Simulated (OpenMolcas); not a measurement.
# Rh³⁺ among point charges: CASSCF and CASPT2 levels and susceptibility, part 2 of 2

How does a field of 5 point charges split the states of Rh³⁺, and what χT follows?

OpenMolcas 26.06; ANO-RCC-VDZP, DKH2, active space 6 electrons in 5 orbitals (4d), orbitals: per spin and parity. Surroundings: 5 point charges of -1.5 e arranged as a square pyramid (C4v), 1.75 Å from the ion, with the axial distance 1.977 Å.

## 7. CASPT2: IPEA 0.25, imaginary shift 0.1 (closed shells correlated: 4s 4p)

File a.inp:

```
>>> COPY JOB001 $Project.JobIph
&CASPT2
Multistate=5 1 2 3 4 5
NoMult
Frozen=14
IPEA=0.25
Imaginary=0.1
MaxIter=60
WThr=0.0 0.3 0.05
PrWF=0.5
NoMix
>>> COPY JOB002 $Project.JobIph
&CASPT2
Multistate=45 1 2 3 4 5 6 7 8 9 10 11 12 13 14 15 16 17 18 19 20 21 22
23 24 25 26 27 28 29 30 31 32 33 34 35 36 37 38 39 40 41 42 43 44 45
NoMult
Frozen=14
IPEA=0.25
Imaginary=0.1
MaxIter=60
WThr=0.0 0.3 0.05
PrWF=0.5
NoMix
>>> COPY JOB003 $Project.JobIph
&CASPT2
Multistate=50 1 2 3 4 5 6 7 8 9 10 11 12 13 14 15 16 17 18 19 20 21 22
23 24 25 26 27 28 29 30 31 32 33 34 35 36 37 38 39 40 41 42 43 44 45 46
47 48 49 50
NoMult
Frozen=14
IPEA=0.25
Imaginary=0.1
MaxIter=60
WThr=0.0 0.3 0.05
PrWF=0.5
NoMix
```

Standard output:

```text
Orbital specifications:
      -----------------------

      Symmetry species                           1
                                                 a
      Frozen orbitals                           14
      Inactive orbitals                          4
      Active orbitals                            5
      Secondary orbitals                        20
      Deleted orbitals                           0
      Number of basis functions                 43
Type of calculation                        SS-CASPT2
      Fock operator                              state-specific
      IPEA shift                                 0.25
      Real shift                                 0.00
      Imaginary shift                            0.10
      The input orbitals will be transformed to quasi-canonical
Reference energy:       -4785.2760626218
      E2 (Non-variational):      -0.2897329782
      Shift correction:          -0.0001919728
      E2 (Variational):          -0.2899249510
      Total energy:           -4785.5659875728
      Residual norm:              0.0000000789
      Reference weight:           0.93837
      Contributions to the CASPT2 correlation energy
      Active & Virtual Only:         -0.0960022490
      One Inactive Excited:          -0.1319442880
      Two Inactive Excited:          -0.0617864413
Reference energy:       -4785.2690003037
      E2 (Non-variational):      -0.2838743755
      Shift correction:          -0.0001836301
      E2 (Variational):          -0.2840580056
      Total energy:           -4785.5530583093
      Residual norm:              0.0000004554
      Reference weight:           0.94150
      Contributions to the CASPT2 correlation energy
      Active & Virtual Only:         -0.0917404841
      One Inactive Excited:          -0.1307487711
      Two Inactive Excited:          -0.0613851203
::    CASPT2 Root  1     Total energy:  -4785.56598757
::    CASPT2 Root  2     Total energy:  -4785.55305831
::    CASPT2 Root  3     Total energy:  -4785.55305831
::    CASPT2 Root  4     Total energy:  -4785.51157176
::    CASPT2 Root  5     Total energy:  -4785.45316598
Orbital specifications:
      -----------------------

      Symmetry species                           1
                                                 a
      Frozen orbitals                           14
      Inactive orbitals                          4
      Active orbitals                            5
      Secondary orbitals                        20
      Deleted orbitals                           0
      Number of basis functions                 43
Type of calculation                        SS-CASPT2
      Fock operator                              state-specific
      IPEA shift                                 0.25
      Real shift                                 0.00
      Imaginary shift                            0.10
      The input orbitals will be transformed to quasi-canonical
Reference energy:       -4785.2325206322
      E2 (Non-variational):      -0.2916967946
      Shift correction:          -0.0001644088
      E2 (Variational):          -0.2918612034
      Total energy:           -4785.5243818356
      Residual norm:              0.0000003171
      Reference weight:           0.94074
      Contributions to the CASPT2 correlation energy
      Active & Virtual Only:         -0.0958137831
      One Inactive Excited:          -0.1320603827
      Two Inactive Excited:          -0.0638226288
Reference energy:       -4785.2263294636
      E2 (Non-variational):      -0.2916725448
      Shift correction:          -0.0001873330
      E2 (Variational):          -0.2918598778
      Total energy:           -4785.5181893413
      Residual norm:              0.0000006442
      Reference weight:           0.94006
      Contributions to the CASPT2 correlation energy
      Active & Virtual Only:         -0.0956350713
      One Inactive Excited:          -0.1327461173
      Two Inactive Excited:          -0.0632913562
::    CASPT2 Root  1     Total energy:  -4785.52438184
::    CASPT2 Root  2     Total energy:  -4785.51818934
::    CASPT2 Root  3     Total energy:  -4785.51818934
::    CASPT2 Root  4     Total energy:  -4785.51364014
::    CASPT2 Root  5     Total energy:  -4785.50091665
::    CASPT2 Root  6     Total energy:  -4785.50091665
::    CASPT2 Root  7     Total energy:  -4785.47949809
::    CASPT2 Root  8     Total energy:  -4785.47660141
::    CASPT2 Root  9     Total energy:  -4785.47660140
::    CASPT2 Root 10     Total energy:  -4785.47685865
::    CASPT2 Root 11     Total energy:  -4785.46199714
::    CASPT2 Root 12     Total energy:  -4785.46752918
::    CASPT2 Root 13     Total energy:  -4785.46752918
::    CASPT2 Root 14     Total energy:  -4785.46891212
::    CASPT2 Root 15     Total energy:  -4785.46734551
::    CASPT2 Root 16     Total energy:  -4785.46539014
::    CASPT2 Root 17     Total energy:  -4785.46539014
::    CASPT2 Root 18     Total energy:  -4785.45802848
::    CASPT2 Root 19     Total energy:  -4785.44827376
::    CASPT2 Root 20     Total energy:  -4785.44827376
::    CASPT2 Root 21     Total energy:  -4785.44406460
::    CASPT2 Root 22     Total energy:  -4785.42728844
::    CASPT2 Root 23     Total energy:  -4785.42728845
::    CASPT2 Root 24     Total energy:  -4785.42386247
::    CASPT2 Root 25     Total energy:  -4785.41158158
::    CASPT2 Root 26     Total energy:  -4785.41194800
::    CASPT2 Root 27     Total energy:  -4785.40191909
::    CASPT2 Root 28     Total energy:  -4785.39616509
::    CASPT2 Root 29     Total energy:  -4785.39616509
::    CASPT2 Root 30     Total energy:  -4785.39330366
Orbital specifications:
      -----------------------

      Symmetry species                           1
                                                 a
      Frozen orbitals                           14
      Inactive orbitals                          4
      Active orbitals                            5
      Secondary orbitals                        20
      Deleted orbitals                           0
      Number of basis functions                 43
Type of calculation                        SS-CASPT2
      Fock operator                              state-specific
      IPEA shift                                 0.25
      Real shift                                 0.00
      Imaginary shift                            0.10
      The input orbitals will be transformed to quasi-canonical
Reference energy:       -4785.1800925614
      E2 (Non-variational):      -0.3041748617
      Shift correction:          -0.0002020489
      E2 (Variational):          -0.3043769106
      Total energy:           -4785.4844694720
      Residual norm:              0.0000002458
      Reference weight:           0.93610
      Contributions to the CASPT2 correlation energy
      Active & Virtual Only:         -0.1015809292
      One Inactive Excited:          -0.1342256026
      Two Inactive Excited:          -0.0683683299
Reference energy:       -4785.1799949824
      E2 (Non-variational):      -0.2857472553
      Shift correction:          -0.0001449874
      E2 (Variational):          -0.2858922427
      Total energy:           -4785.4658872251
      Residual norm:              0.0000004538
      Reference weight:           0.94351
      Contributions to the CASPT2 correlation energy
      Active & Virtual Only:         -0.0922347437
      One Inactive Excited:          -0.1309743706
      Two Inactive Excited:          -0.0625381410
::    CASPT2 Root  1     Total energy:  -4785.48446947
::    CASPT2 Root  2     Total energy:  -4785.46588723
::    CASPT2 Root  3     Total energy:  -4785.47010219
::    CASPT2 Root  4     Total energy:  -4785.47010220
::    CASPT2 Root  5     Total energy:  -4785.47180713
::    CASPT2 Root  6     Total energy:  -4785.46480196
::    CASPT2 Root  7     Total energy:  -4785.46331534
::    CASPT2 Root  8     Total energy:  -4785.46331533
::    CASPT2 Root  9     Total energy:  -4785.45994896
::    CASPT2 Root 10     Total energy:  -4785.42427301
::    CASPT2 Root 11     Total energy:  -4785.42926358
::    CASPT2 Root 12     Total energy:  -4785.42926358
::    CASPT2 Root 13     Total energy:  -4785.43449048
::    CASPT2 Root 14     Total energy:  -4785.43518423
::    CASPT2 Root 15     Total energy:  -4785.42886144
::    CASPT2 Root 16     Total energy:  -4785.43112561
::    CASPT2 Root 17     Total energy:  -4785.42455733
::    CASPT2 Root 18     Total energy:  -4785.42455735
::    CASPT2 Root 19     Total energy:  -4785.40163567
::    CASPT2 Root 20     Total energy:  -4785.39999964
::    CASPT2 Root 21     Total energy:  -4785.39999964
::    CASPT2 Root 22     Total energy:  -4785.39336442
::    CASPT2 Root 23     Total energy:  -4785.37860395
::    CASPT2 Root 24     Total energy:  -4785.37602573
::    CASPT2 Root 25     Total energy:  -4785.37602572
::    CASPT2 Root 26     Total energy:  -4785.36083835
::    CASPT2 Root 27     Total energy:  -4785.36613427
::    CASPT2 Root 28     Total energy:  -4785.36613427
::    CASPT2 Root 29     Total energy:  -4785.36321788
::    CASPT2 Root 30     Total energy:  -4785.35959621
```

Time for this run: 10 s (1 thread of Arm Neoverse V1, shared host).

SS-CASPT2: lowest energy less the reference's lowest, -0.2899 hartree; reference weights 0.927 to 0.944.

States without spin-orbit coupling:

| state | degeneracy | E (cm-1) | free-ion L (%) |
| --- | --- | --- | --- |
| quintet | 1 | 0 | D (100) |
| quintet | 2 | 2838 | D (100) |
| triplet | 1 | 9131 | G (39) |
| triplet | 2 | 10490 | H (40) |
| triplet | 1 | 11489 | H (44) |
| quintet | 1 | 11943 | D (100) |
| triplet | 2 | 14281 | H (48) |
| singlet | 1 | 17891 | D (51) |
| triplet | 1 | 18982 | G (44) |
| triplet | 1 | 19562 | H (75) |
| triplet | 2 | 19618 | G (42) |
| singlet | 1 | 20670 | I (51) |
| singlet | 2 | 21044 | I (46) |
| triplet | 1 | 21306 | F (54) |
| triplet | 2 | 21609 | H (60) |
| triplet | 1 | 21649 | H (49) |
| singlet | 1 | 21969 | G (54) |
| triplet | 2 | 22079 | F (54) |
| singlet | 1 | 22208 | I (81) |
| singlet | 2 | 22534 | I (43) |
| triplet | 1 | 22823 | H (64) |
| singlet | 1 | 23273 | I (47) |
| triplet | 1 | 23694 | G (79) |
| quintet | 1 | 24761 | D (100) |

With spin-orbit coupling:

| E (cm-1) | Degeneracy | 2S+1 | g |
| --- | --- | --- | --- |
| 0 | 1 | 5 |  |
| 110 | 2 | 5 | 0.00 0.00 3.84 |
| 460 | 1 | 5 |  |
| 480 | 1 | 5 |  |
| 2740 | 2 | 5 | 0.00 0.00 9.85 |
| 3110 | 1 | 5 |  |
| 3240 | 1 | 5 |  |
| 3600 | 2 | 5 | 0.00 0.00 2.27 |
| 3860 | 1 | 5 |  |
| 4260 | 1 | 5 |  |
| 4490 | 2 | 5 | 0.00 0.00 5.77 |
| 8950 | 1 | 3 |  |
| 9120 | 2 | 3 | 0.00 0.00 1.97 |
| 9860 | 1 | 3 |  |
| 10890 | 1 | 3 |  |
| 11120 | 1 | 3 |  |
| 11160 | 2 | 3 | 0.00 0.00 0.60 |
| 11930 | 1 | 3 |  |
| 12310 | 1 | 5 |  |
| 12480 | 1 | 5 |  |
| 12630 | 2 | 5 | 0.00 0.00 2.46 |
| 12880 | 1 | 5 |  |
| 13350 | 2 | 3 | 0.00 0.00 0.09 |
| 13510 | 1 | 3 |  |

Powder χT (cm³ K/mol): 0.11 at 2 K, 0.28 at 5 K, 0.56 at 10 K, 1.12 at 20 K, 2.56 at 50 K, 3.56 at 100 K, 3.89 at 150 K, 4.04 at 200 K, 4.14 at 250 K, 4.20 at 300 K.

## 8. The methods side by side

A. CASSCF
B. SS-CASPT2, IPEA 0.25, imaginary shift 0.1 (closed shells correlated: 4s 4p)

| method | ground state | first state of that spin (cm-1) | first gap with spin-orbit (cm-1) | χT at 300 K |
| --- | --- | --- | --- | --- |
| A | quintet | quintet 1550 | 106.1 | 4.63 |
| B | quintet | quintet 2838 | 114.0 | 4.20 |

## 9. Summary of results

The summary covers parts 1 to 2.

| quantity | value |
| --- | --- |
| method | SS-CASPT2, IPEA 0.25, imaginary shift 0.1 (closed shells correlated: 4s 4p) |
| spin-free ground state | quintet, 1-fold in its orbital part |
| first state of the same spin within the active space | quintet at 2840 cm⁻¹ |
| lowest level | 1-fold |
| next level | 114.0 cm⁻¹ |
| χT at 300 K | 4.20 cm³ K/mol |
| effective moment at 300 K | 5.79 μB |

Cost by method:

| method | time of its own steps | time with the reference |
| --- | --- | --- |
| A. CASSCF | 26 s | 26 s |
| B. SS-CASPT2, IPEA 0.25, imaginary shift 0.1, +4s 4p | 10 s | 36 s |

Times are of one thread on a shared host.

**Reading.** The spin-free ground state (quintet) comes to 100 % from free-ion D terms and keeps the highest spin of the shell. χT at 300 K is 4.20, against 3.01 cm³ K/mol for the spin alone, so orbital moment adds to it. An active space of the d shell alone favours high spin; real ions in strong fields can be low spin. The field of point charges can differ much from that of real complexes. With metal d orbitals alone active, the gaps between spin states are rough; where two lie within a few thousand cm-1, their order is open. Point charges carry no covalency, so the field is a model and not that of real ligands.
